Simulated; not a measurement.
# RuN: stress in a strained cell

RuN is deformed so: x and y strained by +1 %, z held. What stress and forces result, by LAPW, PAW and all-electron datasets made for the crystal?

Computed with an electronic-structure code (DFT PBE, scalar-relativistic, unless a step's input says otherwise).

1 further run of the same task is left out (set aside as unsound or not needed).

## Step 1: Starting point

The structure is cubic, space group Fm-3m (No. 225). Conventional cell: a = 4.305 Å, b = 4.305 Å, c = 4.305 Å, α = 90.00°, β = 90.00°, γ = 90.00°. Ru (site symmetry m-3m) is surrounded by 6 N at 2.15 Å. N (site symmetry m-3m) has 6 Ru at 2.15 Å as nearest neighbours.

As a file:

```
Ru N
1.0
     0.00000    2.15263    2.15263
     2.15263    0.00000    2.15263
     2.15263    2.15263    0.00000
Ru N
1 1
Direct
  0.00000 0.00000 0.00000
  0.50000 0.50000 0.50000
```

Atoms are numbered in the order of the input: Ru1, N2.

## Step 2: The deformed structure

Space group Fm-3m before, I4/mmm after.

## Step 3: All-electron LAPW

Contents of input.yaml:

```yaml
crystal:
  lattice:
    - [0.0, 2.1741522586, 2.1526259986]
    - [2.1741522586, 0.0, 2.1526259986]
    - [2.1741522586, 2.1741522586, 0.0]
  atoms:
    - { symbol: Ru, position: [0.0, 0.0, 0.0] }
    - { symbol: "N", position: [0.5, 0.5, 0.5] }
kpoints:
  mp_grid: { grid: [14, 14, 14] }
scf:
  occupations: { method: fermi_dirac, width: 0.08 }
hamiltonian:
  xc: pbe
  pseudopotentials: { kind: all_electron, lapw: { basis_error: 0.0005 } }
output:
  forces: true
  stress: true
  eigenvalues: true
```

Log:

```text
LAPW: plane waves up to 9.881 Å⁻¹, error target 5.0e-4 eV per atom; small_component_spin mean_spin; N in spheres of 0.954 Å, 7 of its electrons in bands, Dirac shells []; Ru in spheres of 1.198 Å, 34 of its electrons in bands, Dirac shells []
Engine: dft
Pseudopotentials: kind: all_electron
Pseudopotential: Ru, LAPW, valence charge 34, Koelling and Harmon's equation, gaussian nucleus
Pseudopotential: N, LAPW, valence charge 7, Koelling and Harmon's equation, gaussian nucleus
Functional definition: PBE
  parameter kappa = 0.804
  parameter beta = 0.06672455060314922
  exchange = pbe_x(kappa = kappa, mu = beta*pi^2/3)
  correlation = pbe_c(beta = beta)
Crystal: 2 atoms, lattice volume = 20.351 Å³
Basis set: ecut = 371.97202054024825 eV, 331 PW (Γ), exchange–correlation at level 2
Bands: 25, of which v1, the nominal top of the filled ones, is band 21 counted from 1 (20 counted from 0)
Symmetry: 16 space group operations
Space group: I4/mmm (ITA 139), of the structure as read, at distance tolerance 2.7e-5 Å
k-points: 244 of 2744
Non-local potential: Ru, projectors of the file, none
Non-local potential: N, projectors of the file, none
Initial density: superposition of atomic densities (chi_scale 0.1, normalization cell, long waves kept (reshape's long-wave potential 0.00 eV rms))
Initial wavefunctions: plane waves of lowest kinetic energy (no species holds an atomic orbital)
Functional: x = pbe(κ = 0.804, μ = 0.2195149727645171), c = pbe(β = 0.06672455060314922)
iter 1 solved again at ethr=1.49e-2 eV; its pass at ethr=1.00e-1 eV (dr2=6.09e0 eV) is discarded
SCF iter   1: F=—  HF=-124785.796729 eV  |F-HF|=—  |Δ(HF+E_count)|=         —  Δρ=1.59e-1  dr2=6.09e0  ethr=1.49e-2  ⟨swp⟩=2.0  Hψ=38003  notcnv=0
preconditioner: auto → Kerker (q_TF=auto, 3.066 Å⁻¹)  [metal: Δε(μ)=0.002 eV  Ē_g=11.651 eV  σ=0.080 eV  W_gap=0.01  n_scr=14 (ndim 8)  ℏωp=29.7 eV  f_vac=0.000  D(μ)=3.02/eV (n_scr^D=58)]
SCF iter   2: F=—  HF=-124784.379255 eV  |F-HF|=—  |Δ(HF+E_count)|=    1.42e0  Δρ=7.71e-2  dr2=1.19e0  ethr=1.49e-2  ⟨swp⟩=2.2  Hψ=16655  notcnv=0
SCF iter   3: F=—  HF=-124783.554276 eV  |F-HF|=—  |Δ(HF+E_count)|=   8.25e-1  Δρ=3.95e-2  dr2=4.15e-1  ethr=2.91e-3  ⟨swp⟩=2.1  Hψ=18525  notcnv=0
SCF iter   4: F=—  HF=-124783.551798 eV  |F-HF|=—  |Δ(HF+E_count)|=         —  Δρ=1.89e-2  dr2=6.29e-2  ethr=1.01e-3  ⟨swp⟩=2.0  Hψ=18641  notcnv=0
the basis was enlarged: its passes take 715.0 KiB over the memory plan, 1 of 1 planned eigensolver slots
SCF iter   5: F=—  HF=-124783.518340 eV  |F-HF|=—  |Δ(HF+E_count)|=   3.35e-2  Δρ=1.40e-2  dr2=3.80e-2  ethr=1.53e-4  ⟨swp⟩=2.0  Hψ=18164  notcnv=0
iter 6 solved again at ethr=3.81e-6 eV; its pass at ethr=9.28e-5 eV (dr2=1.56e-3 eV) is discarded
SCF iter   6: F=—  HF=-124783.497975 eV  |F-HF|=—  |Δ(HF+E_count)|=   2.04e-2  Δρ=3.04e-3  dr2=1.56e-3  ethr=3.81e-6  ⟨swp⟩=2.0  Hψ=29610  notcnv=0
SCF iter   7: F=—  HF=-124783.496896 eV  |F-HF|=—  |Δ(HF+E_count)|=   1.08e-3  Δρ=4.48e-4  dr2=5.24e-5  ethr=3.81e-6  ⟨swp⟩=2.0  Hψ=18165  notcnv=0
SCF iter   8: F=—  HF=-124783.496898 eV  |F-HF|=—  |Δ(HF+E_count)|=   2.33e-6  Δρ=3.36e-4  dr2=3.03e-5  ethr=1.28e-7  ⟨swp⟩=2.0  Hψ=18167  notcnv=0
SCF iter   9: F=—  HF=-124783.496889 eV  |F-HF|=—  |Δ(HF+E_count)|=   8.98e-6  Δρ=4.17e-5  dr2=3.60e-7  ethr=7.39e-8  ⟨swp⟩=2.0  Hψ=18166  notcnv=0
SCF iter  10: F=—  HF=-124783.496889 eV  |F-HF|=—  |Δ(HF+E_count)|=   8.89e-9  Δρ=2.05e-5  dr2=1.00e-7  ethr=8.79e-10  ⟨swp⟩=2.0  Hψ=18166  notcnv=0
SCF iter  11: F=-124783.496889 eV  HF=-124783.496889 eV  |F-HF|=1.92e-9  |Δ(HF+E_count)|=   5.40e-9  Δρ=3.51e-6  dr2=2.01e-9  ethr=2.44e-10  ⟨swp⟩=2.0  Hψ=18166  notcnv=0
SCF 1 converged in 11 iterations: F = -124783.496889 eV  dr2 = 2.01e-9
SCF converged after 11 iterations
Free energy (F): -124783.496889 eV
Harris-Foulkes:  -124783.496889 eV  (|F-HF|=1.92e-9)
Internal energy: -124783.422339 eV  (E = F + TS)
E sigma→0 (E₀):  -124783.459614 eV
Entropy (-TS):   -0.074550 eV (-37.275 meV/atom)
Fermi energy:    21.238156 eV
--- Per-component energies (eV) ---
  E_band       = -6835.098791
  E_kinetic    = 129693.396926
  E_xc         = -3827.545965
  E_electrostatic = -250649.273300  (all electrons and nuclei)
  E_smearing   = -0.074550  (= −TS)
  E_closure    = 0.000000  (closes the sum)
  E_atoms      = -124767.686405  (free atoms, spherical and without spin; not in F)
  Σ components = -124783.496889   (vs F -124783.496889, Δ=0.00e0)
  Basis errors (estimates in eV, not in F): energy 1.9e-4 per atom: plane waves 1.7e-4 (9.5e-5 summed), levels above the bands 5.5e-63, relativity 2.6e-8, radial functions 2.0e-5, core shells 1.8e-11; eigenvalues (radial functions only) 1.5e-6; not estimated: angular momenta, meshes, grids; target (lapw.basis_error) 5.0e-4; muffin-tin radii N 0.954 Å, Ru 1.198 Å
--- Forces (eV/Å), atoms counted from 1 ---
  atom   1  Ru    -0.00000000     0.00000000     0.00000000
  atom   2  N      0.00000000     0.00000000     0.00000000
  max |Σ_I F_I| component: 1.58e-30 eV/Å
--- Stress (GPa, compression-positive) ---
       -5.809938       0.000000       0.000000
        0.000000      -5.809938       0.000000
        0.000000       0.000000      -5.593810
  P = ⅓ Tr σ = -5.7379 GPa (-57.379 kbar)
--- Band table (eV; the first three rows and the last of 244) ---
  k-point 0: bands = ["-530.9287", "-422.7114", "-422.6922", "-422.6922", "-357.0618", "-248.8072", "-248.7905", "-248.7215", "-248.7215", "-248.7068", "-52.0667", "-21.9710", "-21.9353", "-21.9353", "3.9356", "18.2019", "18.2019", "18.3104", "18.7801", "18.7801", "18.7839", "19.2176", "19.2575", "25.1741", "33.6850"]
  k-point 1: bands = ["-530.9287", "-422.7114", "-422.6922", "-422.6922", "-357.0618", "-248.8072", "-248.7905", "-248.7215", "-248.7215", "-248.7068", "-52.0650", "-21.9792", "-21.9450", "-21.9372", "4.0256", "17.6082", "17.7552", "17.7863", "18.4491", "18.4883", "19.1342", "20.1756", "20.2215", "25.4777", "33.8437"]
  k-point 2: bands = ["-530.9287", "-422.7114", "-422.6922", "-422.6922", "-357.0618", "-248.8072", "-248.7905", "-248.7215", "-248.7215", "-248.7068", "-52.0603", "-22.0149", "-21.9592", "-21.9427", "4.2856", "16.5631", "16.8315", "16.8406", "18.6738", "18.7125", "19.5143", "21.3954", "21.4597", "26.2267", "34.1333"]
  k-point 243: bands = ["-530.9287", "-422.7114", "-422.6922", "-422.6922", "-357.0618", "-248.8072", "-248.7905", "-248.7215", "-248.7215", "-248.7068", "-52.0203", "-22.2561", "-22.0528", "-22.0528", "5.1518", "15.2676", "16.2079", "17.6334", "17.6334", "20.3438", "21.2076", "21.2076", "22.7203", "29.4978", "32.0425"]
```

Run time: 56 s. Hardware: 1 thread, shared host.

Read from it: pressure -5.74 GPa; no gap.

## Step 4: Frozen-core PAW

Changes to input.yaml since step 3:

```diff
@@ -14,3 +14,3 @@
   xc: pbe
-  pseudopotentials: { kind: all_electron, lapw: { basis_error: 0.0005 } }
+  pseudopotentials: { kind: paw }
 output:
@@ -19 +19,2 @@
   eigenvalues: true
+  efg: { contact_densities: true }
```

Log:

```text
Ru: output.efg is read without spin–orbit coupling, which moves field gradients at and beside such atoms by some per cent and up to a factor of two; PAW files take it under magnetization.noncollinear and magnetization.spin_orbit
[... 1 set-up line as earlier in the session ...]
Pseudopotentials: kind: paw
Pseudopotential: Ru, paw, valence charge 16, recommended cutoff 420 eV (normal)
Pseudopotential: N, paw, valence charge 5, recommended cutoff 420 eV (normal)
[... 5 set-up lines as earlier in the session ...]
Crystal: 2 atoms, lattice volume = 20.351 Å³
Basis set: ecut = 420 eV, 411 PW (Γ), exchange–correlation on 48×48×48 points (8 copies of the dense FFT grid, shifted against one another)
Bands: 15, of which v1, the nominal top of the filled ones, is band 11 counted from 1 (10 counted from 0)
[... 2 set-up lines as earlier in the session ...]
k-points: 244 of 2744
Non-local potential: Ru, projectors of the file, l = 0: 3, l = 1: 2, l = 2: 2, l = 3: 1
Non-local potential: N, projectors of the file, l = 0: 2, l = 1: 2, l = 2: 1
PAW form: soft (Blöchl's): semilocal exchange-correlation on the pseudo side does not see the compensation charge
PAW one-centre angular grid: Ru, 590 points (default); XC on 64 Gauss nodes
PAW one-centre angular grid: N, 110 points (default); XC on 64 Gauss nodes
Initial density: superposition of atomic densities (neutral atoms: chi_scale 0, normalization atom), corrected by the library's trained network
Initial wavefunctions: pseudopotential atomic-orbital guess
[... 1 set-up line as earlier in the session ...]
SCF iter   1: F=—  HF=-6260.866191 eV  |F-HF|=—  |Δ(HF+E_count)|=         —  Δρ=9.21e-3  dr2=6.37e-3  ethr=1.77e-3  ⟨swp⟩=5.0  Hψ=17463  notcnv=0
preconditioner: auto → none  [metal: Δε(μ)=0.006 eV  Ē_g=11.177 eV  σ=0.080 eV  W_gap=0.02  n_scr=8 (ndim 8)  ℏωp=29.7 eV  f_vac=0.000  D(μ)=3.69/eV (n_scr^D=58)  sad-step TF]
SCF iter   2: F=—  HF=-6260.867083 eV  |F-HF|=—  |Δ(HF+E_count)|=   8.92e-4  Δρ=5.46e-3  dr2=2.96e-3  ethr=3.03e-5  ⟨swp⟩=2.0  Hψ=6160  notcnv=0
SCF iter   3: F=—  HF=-6260.867437 eV  |F-HF|=—  |Δ(HF+E_count)|=   3.54e-4  Δρ=5.70e-4  dr2=2.44e-5  ethr=1.41e-5  ⟨swp⟩=1.9  Hψ=4897  notcnv=0
SCF iter   4: F=—  HF=-6260.867443 eV  |F-HF|=—  |Δ(HF+E_count)|=   6.23e-6  Δρ=3.38e-4  dr2=8.39e-6  ethr=1.16e-7  ⟨swp⟩=2.3  Hψ=6412  notcnv=0
iter 5 did not close the SCF: its close was put off for the readings that it lacked (scf_convergence_deferred on its scf_iter line)
SCF iter   5: F=-6260.867441 eV  HF=-6260.867441 eV  |F-HF|=2.78e-8  |Δ(HF+E_count)|=   2.02e-6  Δρ=3.86e-5  dr2=9.20e-8  ethr=4.00e-8  ⟨swp⟩=2.0  Hψ=5876  notcnv=0
SCF iter   6: F=-6260.867441 eV  HF=-6260.867441 eV  |F-HF|=2.24e-9  |Δ(HF+E_count)|=   5.43e-8  Δρ=6.99e-6  dr2=3.39e-9  ethr=4.38e-10  ⟨swp⟩=2.4  Hψ=13181  notcnv=0
SCF 1 converged in 6 iterations: F = -6260.867441 eV  dr2 = 3.39e-9
SCF converged after 6 iterations
Free energy (F): -6260.867441 eV
Harris-Foulkes:  -6260.867441 eV  (|F-HF|=2.24e-9)
Internal energy: -6260.792840 eV  (E = F + TS)
E sigma→0 (E₀):  -6260.830141 eV
Entropy (-TS):   -0.074601 eV (-37.301 meV/atom)
Fermi energy:    19.686494 eV
--- Per-component energies (eV) ---
  E_band       = -68.009249
  E_kinetic    = 642.542489
  E_local      = -1508.474030  (includes V_loc(G=0)·N_el)
  E_nonlocal   = 392.138262
  E_hartree    = 480.108837
  E_xc         = -248.635230
  E_vxc        = -313.023282  (∫ρ·V_xc dr)
  E_paw        = -3588.567744  (= ΣΔE_a)
  E_vpaw       = -241.408352  (= ΣTr[D̂ρ^β])
  E_aug_tail   = -0.000113  (compensation charges beyond the density's cutoff)
  E_ewald      = -2429.905311
  E_smearing   = -0.074601  (= −TS)
  E_closure    = 0.000000  (closes the sum)
  Σ components = -6260.867441   (vs F -6260.867441, Δ=0.00e0)
--- Forces (eV/Å), atoms counted from 1 ---
  atom   1  Ru     0.00000000     0.00000000     0.00000000
  atom   2  N      0.00000000     0.00000000    -0.00000000
  max |Σ_I F_I| component: 1.26e-29 eV/Å
--- Stress (GPa, compression-positive) ---
       -5.750872       0.000000       0.000000
        0.000000      -5.750872       0.000000
        0.000000       0.000000      -5.509971
  P = ⅓ Tr σ = -5.6706 GPa (-56.706 kbar)
--- PAW observables at the nuclei: V_zz in 10²¹ V/m², potentials from the cell's mean, atoms counted from 1 ---
  atom   1  Ru V_zz =    -0.050519   η = 0.0000   by run symmetry: allowed
            electrostatic potential = -6800.712386 V   contact ρ = 719450.392389 e/Å³
  atom   2  N  V_zz =    -0.405891   η = 0.0000   by run symmetry: allowed
            electrostatic potential = -524.734948 V   contact ρ = 1415.463392 e/Å³
--- Band table (eV; the first three rows and the last of 244) ---
  k-point 0: bands = ["-53.6167", "-23.5232", "-23.4866", "-23.4866", "2.3822", "16.6520", "16.6520", "16.7607", "17.2307", "17.2307", "17.2346", "17.6700", "17.7097", "23.6106", "32.1256"]
  k-point 1: bands = ["-53.6150", "-23.5313", "-23.4963", "-23.4885", "2.4723", "16.0586", "16.2059", "16.2370", "16.8997", "16.9387", "17.5851", "18.6274", "18.6734", "23.9147", "32.2847"]
  k-point 2: bands = ["-53.6103", "-23.5668", "-23.5107", "-23.4939", "2.7326", "15.0133", "15.2818", "15.2909", "17.1239", "17.1626", "17.9648", "19.8470", "19.9112", "24.6648", "32.5763"]
  k-point 243: bands = ["-53.5701", "-23.8082", "-23.6040", "-23.6040", "3.5980", "13.7165", "14.6592", "16.0841", "16.0841", "18.7952", "19.6561", "19.6561", "21.1657", "27.9505", "30.4906"]
```

Run time: 4.5 s. Hardware: 1 thread, shared host.

Result: pressure -5.67 GPa; no gap; Vzz Ru1 -0.05 (η = 0.00), N2 -0.41 (η = 0.00) (10²¹ V/m²).

[end of part 1 of 2]
